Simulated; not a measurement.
# Ba3Cd: one candidate structure, part 2 of 3

Aim: relax Ba3Cd from this start, A15 type (Pm-3n, No. 223), and see where it ends.

DFT PBE, scalar-relativistic, plane waves, PAW. Earlier steps stand in the parts before.

## (4) Full relaxation

The input, input.yaml:

```yaml
crystal:
  lattice:
    - [7.1984873182, 0.0, 0.0]
    - [0.0, 7.1984873182, 0.0]
    - [0.0, 0.0, 7.1984873182]
  atoms:
    - { symbol: Ba, position: [0.0, 0.5, 0.25] }
    - { symbol: Ba, position: [0.0, 0.5, 0.75] }
    - { symbol: Ba, position: [0.25, 0.0, 0.5] }
    - { symbol: Ba, position: [0.75, 0.0, 0.5] }
    - { symbol: Ba, position: [0.5, 0.75, 0.0] }
    - { symbol: Ba, position: [0.5, 0.25, 0.0] }
    - { symbol: Cd, position: [0.0, 0.0, 0.0] }
    - { symbol: Cd, position: [0.5, 0.5, 0.5] }
basis:
  ecutwfc: 420
kpoints:
  mp_grid: { grid: [6, 6, 6] }
hamiltonian:
  xc: pbe
scf:
  occupations: { method: gaussian, width: 0.1 }
output:
  forces: true
  stress: true
  eigenvalues: true
relax:
  adjacent_minimum: "off"
  f_tol: 0.01
  max_steps: 80
  cell: { stress_tol: 0.05 }
```

Command:

```
> dft run input.yaml --threads 1 --pin off --max-ram 2560MiB --backend cpu --events-out ev --progress --plain --runs-dir out
```

The log of the run:

```text
Warning: RAYON_NUM_THREADS=1 ignored (pool sized by the plan → 1); use --threads N
Engine: dft, aarch64-unknown-linux-gnu
Pseudopotentials: kind: paw
Pseudopotential: Ba, paw, valence charge 10, recommended cutoff 420 eV (normal), Ba.paw
Pseudopotential: Cd, paw, valence charge 20, recommended cutoff 420 eV (normal), Cd.paw
Functional definition: PBE
  parameter kappa = 0.804
  parameter beta = 0.06672455060314922
  exchange = pbe_x(kappa = kappa, mu = beta*pi^2/3)
  correlation = pbe_c(beta = beta)
Crystal: 8 atoms, lattice volume = 373.013 Å³
Basis set: ecut = 420 eV, 7153 PW (Γ), exchange–correlation on 100×100×100 points (8 copies of the dense FFT grid, shifted against one another)
Bands: 60, of which v1, the nominal top of the filled ones, is band 50 counted from 1 (49 counted from 0)
Symmetry: 48 space group operations
Space group: Pm-3n (ITA 223), of the structure as read, at distance tolerance 7.2e-5 Å
k-points: 20 of 216
Non-local potential: Ba, projectors of the file, l = 0: 3, l = 1: 2, l = 2: 2, l = 3: 2
Non-local potential: Cd, projectors of the file, l = 0: 3, l = 1: 2, l = 2: 2, l = 3: 1
PAW form: soft (Blöchl's): semilocal exchange-correlation on the pseudo side does not see the compensation charge
PAW one-centre angular grid: Ba, 194 points (default); XC on 64 Gauss nodes
PAW one-centre angular grid: Cd, 590 points (default); XC on 64 Gauss nodes
Initial density: superposition of atomic densities (neutral atoms: chi_scale 0, normalization atom), corrected by the library's trained network
Initial wavefunctions: pseudopotential atomic-orbital guess
Functional: x = pbe(κ = 0.804, μ = 0.2195149727645171), c = pbe(β = 0.06672455060314922)
SCF iter   1: F=—  HF=-52206.188404 eV  |F-HF|=—  |Δ(HF+E_count)|=         —  Δρ=1.52e-3  dr2=1.31e-2  ethr=1.77e-3  ⟨swp⟩=13.8  Hψ=6788  notcnv=0
preconditioner: auto → Kerker (q_TF=auto, 2.191 Å⁻¹)  [metal: Δε(μ)=0.027 eV  Ē_g=10.327 eV  σ=0.100 eV  W_gap=0.15  n_scr=80 (ndim 8)  ℏωp=16.3 eV  f_vac=0.000  D(μ)=10.77/eV (n_scr^D=80)]
SCF iter   2: F=—  HF=-52206.192910 eV  |F-HF|=—  |Δ(HF+E_count)|=   4.51e-3  Δρ=9.51e-4  dr2=6.40e-3  ethr=1.31e-5  ⟨swp⟩=2.8  Hψ=2682  notcnv=0  defer=1
SCF iter   3: F=—  HF=-52206.192475 eV  |F-HF|=—  |Δ(HF+E_count)|=   4.35e-4  Δρ=3.13e-4  dr2=6.08e-4  ethr=6.40e-6  ⟨swp⟩=2.0  Hψ=1515  notcnv=0  defer=1
SCF iter   4: F=—  HF=-52206.192416 eV  |F-HF|=—  |Δ(HF+E_count)|=   5.86e-5  Δρ=1.08e-4  dr2=5.61e-5  ethr=6.08e-7  ⟨swp⟩=2.0  Hψ=2184  notcnv=0  defer=1
SCF iter   5: F=—  HF=-52206.192020 eV  |F-HF|=—  |Δ(HF+E_count)|=   3.97e-4  Δρ=4.87e-5  dr2=1.15e-5  ethr=5.61e-8  ⟨swp⟩=2.0  Hψ=2182  notcnv=0  defer=1
SCF iter   6: F=—  HF=-52206.192022 eV  |F-HF|=—  |Δ(HF+E_count)|=   2.44e-6  Δρ=2.16e-5  dr2=2.81e-6  ethr=1.15e-8  ⟨swp⟩=2.4  Hψ=1711  notcnv=0  defer=1
SCF iter   7: F=—  HF=-52206.192023 eV  |F-HF|=—  |Δ(HF+E_count)|=   3.49e-7  Δρ=6.16e-6  dr2=2.06e-7  ethr=2.81e-9  ⟨swp⟩=2.6  Hψ=2172  notcnv=0  defer=1
SCF iter   8: F=-52206.192023 eV  HF=-52206.192023 eV  |F-HF|=2.64e-9  |Δ(HF+E_count)|=   2.65e-8  Δρ=1.16e-6  dr2=1.21e-8  ethr=1.00e-10  ⟨swp⟩=11.3  Hψ=5803  notcnv=0
SCF 1 converged in 8 iterations: F = -52206.192023 eV  dr2 = 1.21e-8
relax step   1: F+E_penalty+E_count = -52206.19202261 eV  Δ(F+E_penalty+E_count) = +0.000e0 eV  max|allowed force component| = 7.517e-18 eV/Å  Δτ_max = 0.0000 Å  P = +0.208 GPa  Ω = 373.013 Å³  (8 SCF iters, dr2 threshold 1.00e-7 eV, accepted)
Crystal: 8 atoms, lattice volume = 375.512 Å³
Basis set: ecut = 420 eV, 7249 PW (Γ), exchange–correlation on 100×100×100 points (8 copies of the dense FFT grid, shifted against one another)
Initial density: handed on by an earlier stage of this run
Initial wavefunctions: those handed on with the density
iter 1 solved again at ethr=9.20e-7 eV; its pass at ethr=3.10e-3 eV (dr2=9.20e-4 eV) is discarded
SCF iter   1: F=—  HF=-52206.195352 eV  |F-HF|=—  |Δ(HF+E_count)|=         —  Δρ=3.54e-4  dr2=1.50e-3  ethr=9.20e-7  ⟨swp⟩=3.0  Hψ=5707  notcnv=0
eigensolver tolerance schedule calibrated: the retry pair's looser diagonalisation under-reported the residual by θ = 0.39 (0.11/decade); ethr = c·dr2/N_el runs at the constant in force after the calibration composes with the one it found (an armed cap, an earlier calibration), c = 8.3e-2
preconditioner: auto → Kerker (q_TF=auto, 2.188 Å⁻¹)  [metal: Δε(μ)=0.020 eV  Ē_g=10.361 eV  σ=0.100 eV  W_gap=0.11  n_scr=80 (ndim 8)  ℏωp=16.3 eV  f_vac=0.000  D(μ)=10.72/eV (n_scr^D=80)]
SCF iter   2: F=—  HF=-52206.195061 eV  |F-HF|=—  |Δ(HF+E_count)|=   2.91e-4  Δρ=1.67e-4  dr2=4.06e-4  ethr=9.20e-7  ⟨swp⟩=2.0  Hψ=1683  notcnv=0
SCF iter   3: F=—  HF=-52206.194959 eV  |F-HF|=—  |Δ(HF+E_count)|=   1.02e-4  Δρ=4.75e-5  dr2=2.09e-5  ethr=3.38e-7  ⟨swp⟩=2.0  Hψ=2086  notcnv=0
SCF iter   4: F=—  HF=-52206.194547 eV  |F-HF|=—  |Δ(HF+E_count)|=   4.12e-4  Δρ=2.02e-5  dr2=2.33e-6  ethr=1.74e-8  ⟨swp⟩=2.0  Hψ=2195  notcnv=0
SCF iter   5: F=—  HF=-52206.194547 eV  |F-HF|=—  |Δ(HF+E_count)|=   3.23e-7  Δρ=4.88e-6  dr2=1.12e-7  ethr=1.94e-9  ⟨swp⟩=2.1  Hψ=2185  notcnv=0
SCF iter   6: F=-52206.194547 eV  HF=-52206.194547 eV  |F-HF|=2.43e-9  |Δ(HF+E_count)|=  3.78e-10  Δρ=9.18e-7  dr2=4.68e-9  ethr=9.03e-11  ⟨swp⟩=7.5  Hψ=5288  notcnv=0
SCF 2 converged in 6 iterations: F = -52206.194547 eV  dr2 = 4.68e-9
relax step   2: F+E_penalty+E_count = -52206.19454702 eV  Δ(F+E_penalty+E_count) = -2.524e-3 eV  max|allowed force component| = 1.272e-17 eV/Å  Δτ_max = 0.0000 Å  P = +0.133 GPa  Ω = 375.512 Å³  energy of the carried Pulay correction = -1.368e-4 eV  (6 SCF iters, dr2 threshold 1.08e-7 eV, accepted)
Crystal: 8 atoms, lattice volume = 380.041 Å³
Basis set: ecut = 420 eV, 7441 PW (Γ), exchange–correlation on 100×100×100 points (8 copies of the dense FFT grid, shifted against one another)
iter 1 solved again at ethr=4.53e-6 eV; its pass at ethr=3.10e-3 eV (dr2=4.53e-3 eV) is discarded
SCF iter   1: F=—  HF=-52206.197891 eV  |F-HF|=—  |Δ(HF+E_count)|=         —  Δρ=6.22e-4  dr2=4.79e-3  ethr=4.53e-6  ⟨swp⟩=2.1  Hψ=5962  notcnv=0
preconditioner: auto → Kerker (q_TF=auto, 2.184 Å⁻¹)  [metal: Δε(μ)=0.010 eV  Ē_g=10.371 eV  σ=0.100 eV  W_gap=0.06  n_scr=80 (ndim 8)  ℏωp=16.2 eV  f_vac=0.000  D(μ)=10.78/eV (n_scr^D=80)]
SCF iter   2: F=—  HF=-52206.196960 eV  |F-HF|=—  |Δ(HF+E_count)|=   9.31e-4  Δρ=3.01e-4  dr2=1.38e-3  ethr=4.53e-6  ⟨swp⟩=2.0  Hψ=1449  notcnv=0
SCF iter   3: F=—  HF=-52206.196647 eV  |F-HF|=—  |Δ(HF+E_count)|=   3.13e-4  Δρ=7.69e-5  dr2=5.01e-5  ethr=1.38e-6  ⟨swp⟩=2.0  Hψ=2003  notcnv=0
SCF iter   4: F=—  HF=-52206.196652 eV  |F-HF|=—  |Δ(HF+E_count)|=   4.41e-6  Δρ=3.64e-5  dr2=7.99e-6  ethr=5.01e-8  ⟨swp⟩=2.0  Hψ=2232  notcnv=0
SCF iter   5: F=—  HF=-52206.196211 eV  |F-HF|=—  |Δ(HF+E_count)|=   4.41e-4  Δρ=1.03e-5  dr2=5.17e-7  ethr=7.99e-9  ⟨swp⟩=2.1  Hψ=2203  notcnv=0
SCF iter   6: F=-52206.196211 eV  HF=-52206.196211 eV  |F-HF|=1.50e-8  |Δ(HF+E_count)|=   2.65e-8  Δρ=2.03e-6  dr2=2.46e-8  ethr=4.44e-11  ⟨swp⟩=6.5  Hψ=6962  notcnv=0
SCF 3 converged in 6 iterations: F = -52206.196211 eV  dr2 = 2.46e-8
relax step   3: F+E_penalty+E_count = -52206.19621101 eV  Δ(F+E_penalty+E_count) = -1.664e-3 eV  max|allowed force component| = 1.460e-17 eV/Å  Δτ_max = 0.0000 Å  P = +0.003 GPa  Ω = 380.041 Å³  energy of the carried Pulay correction = -3.825e-4 eV  (6 SCF iters, dr2 threshold 4.44e-8 eV, accepted)
Initial wavefunctions: pseudopotential atomic-orbital guess (no wavefunctions were taken with the density)
iter 1 solved again at ethr=2.78e-7 eV; its pass at ethr=3.10e-3 eV (dr2=2.78e-4 eV) is discarded
SCF iter   1: F=—  HF=-52206.197021 eV  |F-HF|=—  |Δ(HF+E_count)|=         —  Δρ=2.07e-5  dr2=3.14e-7  ethr=2.78e-7  ⟨swp⟩=4.2  Hψ=11321  notcnv=0
preconditioner: auto → Kerker (q_TF=auto, 2.184 Å⁻¹)  [metal: Δε(μ)=0.092 eV  Ē_g=10.353 eV  σ=0.100 eV  W_gap=0.41  n_scr=80 (ndim 8)  ℏωp=16.2 eV  f_vac=0.000  D(μ)=10.79/eV (n_scr^D=80)]
SCF iter   2: F=—  HF=-52206.196607 eV  |F-HF|=—  |Δ(HF+E_count)|=   4.14e-4  Δρ=9.18e-6  dr2=6.50e-8  ethr=3.14e-10  ⟨swp⟩=3.2  Hψ=2985  notcnv=0
SCF iter   3: F=—  HF=-52206.196607 eV  |F-HF|=—  |Δ(HF+E_count)|=   1.35e-7  Δρ=2.89e-6  dr2=8.18e-9  ethr=6.50e-11  ⟨swp⟩=2.0  Hψ=1986  notcnv=0
SCF iter   4: F=—  HF=-52206.196607 eV  |F-HF|=—  |Δ(HF+E_count)|=   1.17e-8  Δρ=2.66e-7  dr2=4.97e-10  ethr=8.18e-12  ⟨swp⟩=2.0  Hψ=1833  notcnv=0
SCF iter   5: F=-52206.196607 eV  HF=-52206.196607 eV  |F-HF|=6.55e-11  |Δ(HF+E_count)|=  1.24e-10  Δρ=1.36e-7  dr2=6.59e-11  ethr=1.00e-12  ⟨swp⟩=8.3  Hψ=6095  notcnv=0
SCF 4 converged in 5 iterations: F = -52206.196607 eV  dr2 = 6.59e-11
relax step   4: F+E_penalty+E_count = -52206.19660678 eV  Δ(F+E_penalty+E_count) = -3.958e-4 eV  max|allowed force component| = 1.297e-17 eV/Å  Δτ_max = 0.0000 Å  P = +0.002 GPa  Ω = 380.041 Å³  stress off target by 2.43e-3 GPa  SCF on the basis re-selected at this cell (its energy is not comparable with the rows above)  (5 SCF iters)
basis re-selected at this cell: Δ(F+E_penalty+E_count) = -3.958e-4 eV, ΔP = -0.000 GPa vs the last step (what re-selecting the basis moved, of the pressure what is left beyond the Pulay correction that the steps carried, after the strain that the cell walked since its last selection, with what the two solves' SCF thresholds leave and, on support functions, any second-order correction that the steps lacked; it is no measure of the basis error at this ecutwfc). This SCF's stress stands 2.43e-3 GPa from its target on what of the cell is left free (relax.cell.stress_tol is 5.00e-2 GPa) and its largest allowed force component is 1.30e-17 eV/Å (relax.f_tol is 1.00e-2 eV/Å): within both
SCF converged after 5 iterations
Free energy (F): -52206.196607 eV
Harris-Foulkes:  -52206.196607 eV  (|F-HF|=6.55e-11)
Internal energy: -52206.142660 eV  (E = F + TS)
E sigma→0 (E₀):  -52206.169633 eV
Entropy (-TS):   -0.053947 eV (-6.743 meV/atom)
Fermi energy:    7.569949 eV
--- Per-component energies (eV) ---
  E_band       = -1447.143193
  E_kinetic    = 2014.010968
  E_local      = -10981.402882  (includes V_loc(G=0)·N_el)
  E_nonlocal   = 407.119551
  E_hartree    = 4827.318125
  E_xc         = -1355.912908
  E_vxc        = -1249.421363  (∫ρ·V_xc dr)
  E_paw        = -39519.612325  (= ΣΔE_a)
  E_vpaw       = -1292.085068  (= ΣTr[D̂ρ^β])
  E_aug_tail   = 0.000015  (compensation charges beyond the density's cutoff)
  E_ewald      = -7597.663204
  E_smearing   = -0.053947  (= −TS)
  E_closure    = -0.000000  (closes the sum)
  Σ components = -52206.196607   (vs F -52206.196607, Δ=0.00e0)
--- Forces (eV/Å), atoms counted from 1 ---
  atom   1  Ba     0.00000000    -0.00000000     0.00000000
  atom   2  Ba    -0.00000000    -0.00000000    -0.00000000
  atom   3  Ba    -0.00000000     0.00000000    -0.00000000
  atom   4  Ba     0.00000000    -0.00000000     0.00000000
  atom   5  Ba     0.00000000    -0.00000000     0.00000000
  atom   6  Ba    -0.00000000     0.00000000    -0.00000000
  atom   7  Cd    -0.00000000    -0.00000000     0.00000000
  atom   8  Cd    -0.00000000    -0.00000000     0.00000000
  max |Σ_I F_I| component: 2.60e-18 eV/Å
--- Stress (GPa, compression-positive) ---
        0.002433      -0.000000       0.000000
       -0.000000       0.002433       0.000000
        0.000000       0.000000       0.002433
  P = ⅓ Tr σ = 0.0024 GPa (0.024 kbar)
--- Band table (eV; the first three rows and the last of 20) ---
  k-point 0: bands = ["-94.8825", "-94.8825", "-55.9274", "-55.9274", "-55.9274", "-55.9274", "-55.9274", "-55.9274", "-21.2241", "-21.1796", "-21.1796", "-21.0410", "-21.0410", "-21.0410", "-7.1756", "-7.1756", "-7.0455", "-6.5566", "-6.5566", "-6.5566", "-6.2475", "-6.2475", "-6.2475", "-6.2232", "-6.2232", "-6.2232", "-6.1487", "-6.1487", "-6.1487", "-5.7601", "-5.7601", "-5.7601", "-0.7174", "-0.7174", "-0.7093", "-0.7093", "-0.7042", "-0.7042", "-0.7042", "-0.7033", "-0.7033", "-0.7033", "3.4761", "4.3465", "6.8737", "6.8737", "6.8737", "7.1733", "7.1733", "7.2900", "7.2900", "7.2900", "7.4578", "7.8671", "7.8671", "7.8671", "8.3030", "8.7716", "8.7716", "8.7716"]
  k-point 1: bands = ["-94.8825", "-94.8825", "-55.9274", "-55.9274", "-55.9274", "-55.9274", "-55.9274", "-55.9274", "-21.2192", "-21.1819", "-21.1726", "-21.0514", "-21.0410", "-21.0410", "-7.1721", "-7.1392", "-7.0105", "-6.5542", "-6.5542", "-6.5315", "-6.2735", "-6.2735", "-6.2448", "-6.2410", "-6.1918", "-6.1918", "-6.1563", "-6.1563", "-6.1554", "-5.8658", "-5.7604", "-5.7604", "-0.7172", "-0.7159", "-0.7100", "-0.7092", "-0.7057", "-0.7057", "-0.7042", "-0.7036", "-0.7036", "-0.7034", "3.5720", "4.3243", "6.7332", "6.8681", "6.9227", "6.9227", "7.1211", "7.3375", "7.3375", "7.4697", "7.8285", "7.8428", "7.8428", "7.8943", "8.3496", "8.7614", "8.7955", "8.7955"]
  k-point 2: bands = ["-94.8825", "-94.8825", "-55.9274", "-55.9274", "-55.9274", "-55.9274", "-55.9274", "-55.9274", "-21.2084", "-21.1881", "-21.1505", "-21.0792", "-21.0410", "-21.0410", "-7.1618", "-7.1298", "-6.8145", "-6.5499", "-6.5499", "-6.4664", "-6.3043", "-6.2922", "-6.2922", "-6.2231", "-6.1774", "-6.1774", "-6.1737", "-6.1557", "-6.1557", "-6.1409", "-5.7611", "-5.7611", "-0.7164", "-0.7131", "-0.7116", "-0.7095", "-0.7095", "-0.7092", "-0.7042", "-0.7037", "-0.7034", "-0.7034", "3.8173", "4.2532", "6.3021", "6.4471", "7.0399", "7.0399", "7.3632", "7.3632", "7.5802", "7.9468", "7.9468", "7.9583", "7.9679", "8.0605", "8.4703", "8.6966", "8.6966", "8.7156"]
  k-point 19: bands = ["-94.8825", "-94.8825", "-55.9274", "-55.9274", "-55.9274", "-55.9274", "-55.9274", "-55.9274", "-21.1189", "-21.1189", "-21.1189", "-21.1189", "-21.1189", "-21.1189", "-6.5372", "-6.5372", "-6.5372", "-6.5372", "-6.5372", "-6.5372", "-6.4953", "-6.4953", "-6.2552", "-6.2552", "-6.2552", "-6.2552", "-6.2552", "-6.2552", "-6.1958", "-6.1958", "-6.1958", "-6.1958", "-0.7108", "-0.7108", "-0.7108", "-0.7108", "-0.7108", "-0.7108", "-0.7104", "-0.7104", "-0.7104", "-0.7104", "4.4833", "4.4833", "6.9030", "6.9030", "6.9030", "6.9030", "6.9030", "6.9030", "8.0632", "8.0632", "8.0632", "8.0632", "8.0632", "8.0632", "9.1708", "9.1708", "9.1708", "9.1708"]
--- Relaxed structure (3 steps of the walk, 3 accepted, 1 SCFs on fresh bases) ---
  F+E_penalty+E_count = -52206.19660678 eV   max|allowed force component| = 1.297e-17 eV/Å   (the final SCF, on the basis selected at the relaxed cell)
  cell:  # Å, volume = 380.0406 Å³
    - [7.243414354403312, -1.2358050476484762e-33, 6.419766481290786e-35]
    - [-7.2222372914521344e-34, 7.243414354403312, 0.0]
    - [-1.9259299443872356e-34, 0.0, 7.243414354403312]
  atoms:
    - { symbol: Ba, position: [3.102215372049201e-35, 0.49999999999999994, 0.24999999999999997] }
    - { symbol: Ba, position: [3.548126172298834e-35, 0.49999999999999994, 0.7499999999999999] }
    - { symbol: Ba, position: [0.24999999999999997, 2.1877498637247587e-35, 0.49999999999999994] }
    - { symbol: Ba, position: [0.7499999999999999, -8.51410934226642e-35, 0.49999999999999994] }
    - { symbol: Ba, position: [0.49999999999999994, 0.7499999999999999, -6.9657232797785e-36] }
    - { symbol: Ba, position: [0.49999999999999994, 0.24999999999999997, -2.926126329226012e-35] }
    - { symbol: Cd, position: [-3.363491231570471e-35, 1.1844505631630862e-35, -2.7706127603401323e-37] }
    - { symbol: Cd, position: [0.49999999999999994, 0.49999999999999994, 0.49999999999999994] }
```

Run time: 2.4 min. Hardware: 1 thread of Arm Neoverse V1, shared host; peak memory 0.72 GiB.

Step by step:

```csv
step,energy from step 1 (eV/cell),largest force component (eV/Å),pressure (GPa),volume (Å³)
1,0.0000,0.0000,0.21,373.01
2,-0.0025,0.0000,0.13,375.51
3,-0.0042,0.0000,0.00,380.04
4,-0.0046,0.0000,0.00,380.04
```

Step 1 is the start. Step 4 repeats the geometry before it on a plane-wave basis chosen anew for that cell, so its energy need not be comparable with the rows above.

|  | before | after | change |
| --- | --- | --- | --- |
| a (Å) | 7.198 | 7.243 | +0.6 % |
| b (Å) | 7.198 | 7.243 | +0.6 % |
| c (Å) | 7.198 | 7.243 | +0.6 % |
| volume (Å³/atom) | 46.63 | 47.51 | +1.9 % |
| shortest distance (Å) | 3.599 | 3.622 | +0.6 % |
| space group (0.01 Å) | Pm-3n | Pm-3n | same |

Forces and stress were held to the start's 48 operations: a distortion of lower symmetry was not tested.

## (5) Stability test: the unmoved cell on a coarse mesh

The input, input.yaml:

```yaml
crystal:
  lattice:
    - [7.2434143544, 0.0, 0.0]
    - [0.0, 7.2434143544, 0.0]
    - [0.0, 0.0, 7.2434143544]
  atoms:
    - { symbol: Ba, position: [0.0, 0.5, 0.25] }
    - { symbol: Ba, position: [0.0, 0.5, 0.75] }
    - { symbol: Ba, position: [0.25, 0.0, 0.5] }
    - { symbol: Ba, position: [0.75, 1.0, 0.5] }
    - { symbol: Ba, position: [0.5, 0.75, 0.0] }
    - { symbol: Ba, position: [0.5, 0.25, 0.0] }
    - { symbol: Cd, position: [1.0, 0.0, 0.0] }
    - { symbol: Cd, position: [0.5, 0.5, 0.5] }
basis:
  ecutwfc: 420
kpoints:
  mp_grid: { grid: [4, 4, 4] }
hamiltonian:
  xc: pbe
scf:
  occupations: { method: gaussian, width: 0.1 }
output:
  forces: true
  stress: true
  eigenvalues: true
```

Command:

```
> dft run input.yaml --threads 1 --pin off --max-ram 2560MiB --backend cpu --events-out ev --progress --plain --runs-dir out
```

The log of the run (excerpt; [...] marks lines left out):

```text
[...]
SCF converged after 7 iterations
Free energy (F): -52206.158156 eV
[...]
E sigma→0 (E₀):  -52206.122331 eV
Entropy (-TS):   -0.071650 eV (-8.956 meV/atom)
Fermi energy:    7.562536 eV
[...]
--- Forces (eV/Å), atoms counted from 1 ---
  atom   1  Ba    -0.00000000    -0.00000000     0.00000000
  atom   2  Ba    -0.00000000    -0.00000000    -0.00000000
  atom   3  Ba    -0.00000000     0.00000000     0.00000000
[...]
  atom   5  Ba    -0.00000000     0.00000000    -0.00000000
  atom   6  Ba     0.00000000    -0.00000000    -0.00000000
  atom   7  Cd     0.00000000     0.00000000     0.00000000
  atom   8  Cd     0.00000000    -0.00000000    -0.00000000
[...]
--- Stress (GPa, compression-positive) ---
       -0.045473      -0.000000       0.000000
        0.000000      -0.045473       0.000000
        0.000000       0.000000      -0.045473
  P = ⅓ Tr σ = -0.0455 GPa (-0.455 kbar)
--- Band table (eV; the first three rows and the last of 10) ---
[...]
```

Run time: 18 s. Hardware: 1 thread of Arm Neoverse V1, shared host; peak memory 0.61 GiB.

[end of part 2 of 3]
